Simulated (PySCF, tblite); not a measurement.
# C₅H₁₀FGe radical: geometry, infrared bands and EPR parameters

Aim: predict the infrared bands and EPR parameters of C₅H₁₀FGe radical (`FC[C]1C[CH2][GeH2][CH2]1`).

The runs use tblite 0.8.0 and PySCF 2.14.0, with density-fitted response routines of our own; the level of theory stands in each step. All values are computed, except where a source is named. Atoms are numbered from 0 throughout.

### Step 1. Starting geometry

17 atoms, charge 0, multiplicity 2; geometry from: force field or distance geometry start.

Bonds of the start (Å): F0–C1 1.39, C1–C2 1.51, C2–C3 1.48, C3–C4 1.51, C4–Ge5 1.96, Ge5–C6 1.97, C6–C2 1.50, C1–H7 1.10, C1–H8 1.14, C3–H9 1.13, C3–H10 1.13, C4–H11 1.11, C4–H12 1.10, Ge5–H13 1.53, Ge5–H14 1.55, C6–H15 1.10, C6–H16 1.12.

### Step 2. Geometry optimisation with GFN2-xTB

Job settings and geometry (Å):

```
{"job": {"kind": "relax", "xc": "GFN2-xTB", "basis": "xTB"}, "charge": 0, "multiplicity": 2}
F      2.529300    -1.651500     0.252800
C      2.139800    -0.323300     0.096500
C      0.728400    -0.253600    -0.427800
C     -0.147500    -0.925600     0.552100
C     -1.595600    -0.859500     0.135900
Ge    -1.632500     1.022500    -0.405100
C      0.322700     1.177000    -0.630500
H      2.860700     0.274700    -0.485500
H      2.134800     0.094100     1.152700
H      0.135400    -2.024200     0.562200
H     -0.052800    -0.510400     1.597500
H     -2.309200    -1.035400     0.966700
H     -1.802800    -1.478000    -0.752800
H     -2.365200     1.162000    -1.744800
H     -2.158900     1.957100     0.715300
H      0.723200     1.898000     0.099000
H      0.483200     1.488100    -1.694200
```

Started as:

```
$ OMP_NUM_THREADS=1 python probes_run.py task.json out
```

One launch serves the whole session: the jobs run in the order shown.

The program printed:

```text
step      E/eV     max force
  0    -608.07139    2.806
  1    -608.35909    1.627
  2    -608.51876    0.770
  3    -608.58796    0.743
  4    -608.62542    0.658
  5    -608.65925    0.469
  6    -608.69492    0.460
  7    -608.72579    0.473
  8    -608.75059    0.518
  9    -608.77142    0.529
 10    -608.78988    0.461
 11    -608.80564    0.311
 12    -608.81696    0.198
 13    -608.82425    0.199
 14    -608.83089    0.210
 15    -608.83798    0.241
 16    -608.84416    0.179
 17    -608.84894    0.213
 18    -608.85295    0.239
 19    -608.85714    0.211
 20    -608.86107    0.147
 21    -608.86377    0.112
 22    -608.86545    0.104
 23    -608.86696    0.090
 24    -608.86844    0.107
 25    -608.86951    0.081
 26    -608.87012    0.056
 27    -608.87054    0.055
 28    -608.87095    0.047
 29    -608.87136    0.051
 30    -608.87169    0.042
 31    -608.87195    0.042
 32    -608.87220    0.050
 33    -608.87247    0.043
 34    -608.87273    0.045
 35    -608.87297    0.035
 36    -608.87322    0.037
 37    -608.87346    0.045
 38    -608.87368    0.033
 39    -608.87387    0.030
 40    -608.87405    0.029
 41    -608.87426    0.042
 42    -608.87451    0.047
 43    -608.87475    0.039
 44    -608.87492    0.027
 45    -608.87505    0.026
 46    -608.87519    0.038
 47    -608.87539    0.042
 48    -608.87567    0.046
 49    -608.87604    0.048
 50    -608.87647    0.049
 51    -608.87693    0.060
 52    -608.87742    0.064
 53    -608.87790    0.058
 54    -608.87836    0.049
 55    -608.87886    0.059
 56    -608.87948    0.073
 57    -608.88014    0.069
 58    -608.88064    0.042
 59    -608.88085    0.030
 60    -608.88094    0.026
 61    -608.88103    0.027
 62    -608.88113    0.033
 63    -608.88124    0.026
 64    -608.88135    0.023
 65    -608.88138    0.022
 66    -608.88144    0.018
 67    -608.88150    0.020
 68    -608.88155    0.018
 69    -608.88161    0.024
 70    -608.88167    0.027
 71    -608.88177    0.033
 72    -608.88193    0.051
 73    -608.88217    0.057
 74    -608.88243    0.044
 75    -608.88270    0.040
 76    -608.88300    0.044
 77    -608.88342    0.075
 78    -608.88401    0.103
 79    -608.88404    0.162
 80    -608.88520    0.068
 81    -608.88576    0.047
 82    -608.88647    0.123
 83    -608.88716    0.059
 84    -608.88763    0.059
 85    -608.88703    0.253
 86    -608.88899    0.051
 87    -608.88948    0.052
 88    -608.88747    0.324
 89    -608.89053    0.036
 90    -608.89099    0.046
 91    -608.89165    0.152
 92    -608.89213    0.058
 93    -608.89244    0.036
 94    -608.89304    0.030
 95    -608.89326    0.038
 96    -608.89346    0.031
 97    -608.89370    0.031
 98    -608.89400    0.047
 99    -608.89435    0.053
100    -608.89468    0.047
101    -608.89500    0.040
102    -608.89522    0.048
103    -608.89552    0.040
104    -608.89572    0.048
105    -608.89587    0.029
106    -608.89600    0.037
107    -608.89616    0.035
108    -608.89664    0.027
109    -608.89689    0.025
110    -608.89715    0.030
111    -608.89699    0.079
112    -608.89734    0.035
113    -608.89741    0.032
114    -608.89754    0.030
115    -608.89786    0.027
116    -608.89812    0.030
117    -608.89841    0.041
118    -608.89864    0.038
119    -608.89887    0.056
120    -608.89918    0.036
121    -608.89955    0.034
122    -608.89988    0.061
123    -608.90008    0.029
124    -608.90027    0.046
125    -608.90053    0.037
126    -608.90090    0.059
127    -608.90148    0.051
128    -608.90072    0.186
129    -608.90208    0.066
130    -608.90238    0.041
131    -608.90297    0.081
132    -608.90344    0.084
133    -608.90440    0.048
134    -608.90494    0.129
135    -608.90628    0.060
136    -608.90737    0.087
137    -608.90800    0.046
138    -608.90832    0.086
139    -608.90893    0.058
140    -608.90985    0.096
141    -608.91047    0.086
142    -608.91115    0.081
143    -608.91191    0.082
144    -608.91262    0.078
145    -608.91288    0.110
146    -608.91377    0.063
147    -608.91427    0.097
148    -608.91501    0.055
149    -608.91596    0.051
150    -608.91675    0.073
151    -608.91674    0.103
152    -608.91752    0.065
153    -608.91789    0.060
154    -608.91842    0.047
155    -608.91885    0.050
156    -608.91921    0.049
157    -608.91965    0.051
158    -608.92068    0.055
159    -608.92143    0.074
160    -608.92210    0.082
161    -608.92334    0.062
162    -608.92475    0.082
163    -608.92615    0.094
164    -608.92563    0.202
165    -608.92796    0.092
166    -608.92861    0.075
167    -608.92951    0.064
168    -608.93013    0.056
169    -608.93170    0.087
170    -608.93240    0.103
171    -608.93366    0.107
172    -608.93523    0.107
173    -608.93570    0.175
174    -608.93844    0.119
175    -608.94034    0.103
176    -608.94383    0.126
177    -608.94626    0.163
178    -608.95107    0.207
179    -608.95402    0.295
180    -608.94835    0.443
181    -608.96185    0.151
182    -608.96544    0.169
183    -608.97103    0.220
184    -608.97528    0.220
185    -608.98451    0.208
186    -608.98788    0.192
187    -608.99321    0.193
188    -608.99738    0.139
189    -609.00143    0.122
190    -609.00448    0.165
191    -609.00872    0.186
192    -609.01287    0.174
193    -609.01759    0.170
194    -609.02206    0.171
195    -609.02571    0.199
196    -609.02936    0.154
197    -609.03329    0.133
198    -609.03655    0.121
199    -609.03843    0.117
200    -609.03969    0.104
201    -609.04058    0.086
202    -609.04133    0.099
203    -609.04203    0.079
204    -609.04254    0.064
205    -609.04294    0.038
206    -609.04322    0.044
207    -609.04342    0.033
208    -609.04357    0.028
209    -609.04369    0.022
210    -609.04377    0.014
211    -609.04381    0.009
```

Step by step: (not every step is listed)

```
step  energy from step 0 (eV)  largest force (eV/Å)
   0                   0.0000                2.8064
   1                  -0.2877                1.6270
   2                  -0.4474                0.7696
   3                  -0.5166                0.7432
   4                  -0.5540                0.6582
   5                  -0.5879                0.4687
   6                  -0.6235                0.4598
   7                  -0.6544                0.4730
   8                  -0.6792                0.5175
  27                  -0.7992                0.0546
  46                  -0.8038                0.0380
  65                  -0.8100                0.0224
  84                  -0.8162                0.0594
 103                  -0.8241                0.0399
 122                  -0.8285                0.0609
 141                  -0.8391                0.0860
 160                  -0.8507                0.0819
 179                  -0.8826                0.2948
 198                  -0.9652                0.1212
 206                  -0.9718                0.0437
 207                  -0.9720                0.0326
 208                  -0.9722                0.0281
 209                  -0.9723                0.0222
 210                  -0.9724                0.0140
 211                  -0.9724                0.0093
```

Close pairs (by a distance rule), those that changed most:

```
  bond  before (Å)  after (Å)  change (Å)
Ge5–C6       1.974      2.033      +0.059
 C1–H8       1.136      1.092      -0.044
 C3–H9       1.134      1.091      -0.043
 C3–C4       1.508      1.549      +0.041
C4–Ge5       1.959      1.995      +0.036
C3–H10       1.129      1.093      -0.035
 C2–C6       1.501      1.466      -0.034
C6–H16       1.120      1.086      -0.034
```

The end geometry stands in the next job.

### Step 3. Harmonic vibrations with GFN2-xTB

Job settings and geometry (Å):

```
{"job": {"kind": "ir", "xc": "GFN2-xTB", "basis": "xTB"}, "charge": 0, "multiplicity": 2}
F      1.079059    -0.792663    -1.615640
C      1.779760    -0.581032    -0.399975
C      0.905107     0.170671     0.525871
C     -0.136573    -0.602591     1.267458
C     -1.314835    -0.843218     0.290990
Ge    -1.309319     0.785266    -0.860697
C      0.399058     1.450024     0.018319
H      2.676866    -0.023677    -0.686620
H      2.044115    -1.574327    -0.030799
H      0.250773    -1.547944     1.651106
H     -0.494867    -0.006816     2.111505
H     -2.244062    -1.015093     0.831650
H     -1.118957    -1.726796    -0.314914
H     -1.222067     0.523886    -2.336868
H     -2.490662     1.711474    -0.629072
H      0.101913     2.128864     0.819167
H      1.087691     1.956002    -0.651390
```

The program printed:

```text
mode    cm-1     km/mol
  1      94.4      5.61
  2     100.7      3.70
  3     145.1      0.49
  4     263.9      8.45
  5     309.2      7.74
  6     376.0      2.94
  7     424.6     13.25
  8     429.7      8.11
  9     492.1      2.72
 10     502.3      8.46
 11     564.6    191.78
 12     589.2     11.70
 13     682.4     51.33
 14     766.0     29.95
 15     781.6     96.86
 16     797.4     41.51
 17     823.2    254.44
 18     842.9      3.96
 19     924.5      2.63
 20     948.7      7.73
 21     967.7      2.88
 22    1035.5     11.95
 23    1083.2     10.05
 24    1090.2     24.28
 25    1121.6      3.40
 26    1162.6      2.09
 27    1222.1      1.20
 28    1264.5      6.77
 29    1279.8      7.18
 30    1288.9     10.92
 31    1306.2      0.42
 32    1435.8      0.45
 33    1443.8      1.05
 34    1458.6      1.44
 35    1487.5      0.64
 36    1853.5    344.24
 37    1998.8    438.21
 38    2940.4     28.30
 39    2942.6      3.75
 40    2948.3     61.72
 41    2970.2     11.82
 42    2977.4     61.74
 43    2981.6     58.24
 44    2992.8     32.52
 45    3022.2     32.26
```

The strongest bands and the atoms that carry them (share of the mass-weighted mode):

```
cm⁻¹  km/mol                                 atoms
 565   191.8                    H14 46 %, H13 35 %
 782    96.9  H15 22 %, C6 20 %, C1 20 %, H16 19 %
 823   254.4                    H13 48 %, H14 46 %
1854   344.2                              H14 89 %
1999   438.2                              H13 89 %
2948    61.7                    H10 45 %, H15 45 %
2977    61.7                     H9 71 %, H12 12 %
2982    58.2                    H11 63 %, H12 18 %
```

### Step 4. g tensor and hyperfine couplings: B3LYP/def2-TZVP-core+pcH-1

Same as in step 3 but for these lines:

```diff
@@ -1,2 +1,2 @@
-{"job": {"kind": "ir", "xc": "GFN2-xTB", "basis": "xTB"}, "charge": 0, "multiplicity": 2}
+{"job": {"kind": "epr", "basis": "pcH-1"}, "charge": 0, "multiplicity": 2}
 F      1.079059    -0.792663    -1.615640
```

Level: UKS B3LYP, def2-TZVP-core on Ge, pcH-1 on C F H, non-relativistic, mean-field spin-orbit, GIAO.

The program printed:

```text
UKS, coarse grid
  cycle   1  E = -2373.27911197  |g| = 1.38e+00
  cycle   2  E = -2373.15401103  |g| = 1.09e+00
  cycle   3  E = -2373.36732258  |g| = 4.20e-01
  cycle   4  E = -2373.41434823  |g| = 7.74e-02
  cycle   5  E = -2373.41582491  |g| = 1.96e-02
  cycle   6  E = -2373.41592955  |g| = 5.36e-03
  cycle   7  E = -2373.41594116  |g| = 1.88e-03
  cycle   8  E = -2373.41594415  |g| = 6.06e-04
UKS, final grid
  cycle   1  E = -2373.41593024  |g| = 5.60e-04
  cycle   2  E = -2373.41593015  |g| = 8.09e-04
  cycle   3  E = -2373.41593039  |g| = 7.01e-05
  cycle   4  E = -2373.41593039  |g| = 5.83e-05
  cycle   5  E = -2373.41593039  |g| = 1.87e-05
E = -2373.41593039 Eh   <S^2> = 0.7539 (exact 0.7500)
g shifts (ppm)      1          2          3
  rmc          -173       -173       -173
  gc             34         26         35
  oz_so       -2042        216       1668
  total       -2181         69       1529
hyperfine (MHz)  atom isotope    a_iso     a_fc   dipolar eigenvalues
    0   19F     257.31     256.32   -108.06   -103.72    211.78
    1   13C      19.26      19.28     -2.35     -1.28      3.63
    2   13C     160.05     160.21    -70.26    -70.23    140.49
    3   13C      -8.35      -8.35     -2.08     -1.36      3.44
    4   13C      50.85      51.02     -4.74     -4.11      8.85
    5  73Ge     -48.95     -49.43     -9.39      4.50      4.89
    6   13C     -23.93     -23.93     -2.70     -1.00      3.71
    7    1H      22.04      22.05     -6.77     -2.70      9.47
    8    1H       0.10       0.11     -6.24     -3.23      9.46
    9    1H       6.14       6.13     -5.15     -3.75      8.90
   10    1H      35.25      35.25     -5.20     -4.11      9.31
   11    1H       7.65       7.68     -3.06     -1.19      4.25
   12    1H      -3.73      -3.70     -3.36     -2.04      5.40
   13    1H       3.18       3.17     -1.80     -1.04      2.84
   14    1H      21.58      21.55     -1.86     -0.43      2.30
   15    1H      63.40      63.40     -4.47     -4.20      8.67
   16    1H       4.61       4.60     -4.36     -3.08      7.44
```

It took 3.4 min on 1 thread of Intel Xeon Platinum 8488C, shared host; peak memory 1.4 GiB.

Principal g values 2.00014, 2.00239, 2.00385; g(iso) = 2.00213, against 2.00232 for a free electron.

Hyperfine couplings; where a row names several nuclei, a(iso) is their mean (it holds for fast rotation or exchange) and the dipolar term the largest among them:

```
  nuclei  isotope  a(iso) (MHz)  a(iso) (G, at g = 2.0023)  largest dipolar term (MHz)
      F0      19F         257.3                       91.8                       211.8
      C2      13C         160.1                       57.1                       140.5
      C4      13C          50.8                       18.1                         8.9
     Ge5     73Ge         -48.9                      -17.5                        -9.4
H15, H16       1H          34.0                       12.1                         8.7
      C6      13C         -23.9                       -8.5                         3.7
 H9, H10       1H          20.7                        7.4                         9.3
      C1      13C          19.3                        6.9                         3.6
H13, H14       1H          12.4                        4.4                         2.8
  H7, H8       1H          11.1                        4.0                         9.5
      C3      13C          -8.4                       -3.0                         3.4
H11, H12       1H           2.0                        0.7                         5.4
```

Mulliken spin populations:

F0 0.04; C1 -0.02; C2 0.87; C3 -0.06; C4 0.05; Ge5 0.10; C6 -0.06; H7 0.01; H8 0.00; H9 0.00; H10 0.01; H11 0.01; H12 0.00; H13 0.00; H14 0.02; H15 0.02; H16 0.00

In first order the couplings over 0.8 MHz of 19F, 1H give 486 distinct lines over 149.0 G, if the averaged nuclei exchange fast; the same motion can average rows kept apart here too.

Orbitals, density, ELF and potential are computed afterwards from the orbital file.

ELF in a plane through or near 6 of the atoms.

Values, 10 rows by 14 columns:
```
0.00 0.00 0.00 0.00 0.00 0.00 0.00 0.00 0.00 0.00 0.00 0.00 0.00 0.00
0.00 0.00 0.00 0.00 0.00 0.00 0.01 0.00 0.00 0.00 0.00 0.00 0.00 0.00
0.00 0.00 0.00 0.00 0.00 0.13 0.54 0.04 0.11 0.75 0.77 0.03 0.00 0.00
0.00 0.00 0.04 0.92 0.84 0.02 0.30 0.34 0.54 1.00 0.98 0.19 0.00 0.00
0.00 0.00 0.12 0.95 1.00 0.46 0.12 0.44 0.25 0.73 0.18 0.01 0.00 0.00
0.00 0.00 0.11 0.65 0.16 0.37 0.23 0.08 0.20 0.18 0.45 0.60 0.17 0.00
0.00 0.00 0.70 1.00 0.92 0.09 0.05 0.48 0.37 0.47 0.98 1.00 0.76 0.00
0.00 0.00 0.01 0.25 0.03 0.02 0.32 0.13 0.25 0.23 0.77 0.92 0.18 0.00
0.00 0.00 0.00 0.00 0.00 0.01 0.04 0.01 0.01 0.01 0.01 0.01 0.00 0.00
0.00 0.00 0.00 0.00 0.00 0.00 0.00 0.00 0.00 0.00 0.00 0.00 0.00 0.00
```
The map spans 10.8 Å across and 9.5 Å up, centred on the molecule. Atoms in the plane (x, y in Å): C1 (-1.9, -0.1), C4 (1.1, 1.1), Ge5 (1.4, -0.9), H7 (-2.6, -0.9), H8 (-2.4, 0.9), H11 (1.9, 1.7).

On the surface of density 0.002 e/bohr³ the electrostatic potential runs from -1.09 V near F0 to 0.88 V near H8.

The spin density lies nearest to C2 63 %.

### Step 5. What came out

```
                                                                  quantity                  value
                                 strongest single infrared mode (GFN2-xTB)  1999 cm⁻¹, 438 km/mol
                                              zero-point energy (GFN2-xTB)          81.7 kcal/mol
                                                            g(iso) (B3LYP)                2.00213
                                                                      ⟨S²⟩     0.754 (exact 0.75)
                                        largest a(iso) (averaged by class)   19F on F0, 257.3 MHz
potential on the surface of density 0.002 e/bohr³, 1st and 99th percentile     -1.09 V and 0.88 V
```

In words: The optimisation took 211 steps and gained 0.972 eV; among the close pairs (by a distance rule), Ge5–C6 changed most, from 1.974 to 2.033 Å. All 45 modes are real, so the xTB geometry is a minimum. The strongest single mode, at 1999 cm⁻¹, moves mainly H13. GFN2-xTB is a fitted tight-binding method: band positions and strengths are rough. Its intensities can rank the bands wrongly. C2 carries the largest spin population, 0.87 e. The isotropic g lies 0.2 ppt below the free-electron value. The hyperfine terms hold no scalar relativity, which the heavier nuclei need. The conformer search found further structures of the same energy, which may be mirror or relabelled copies of this one.
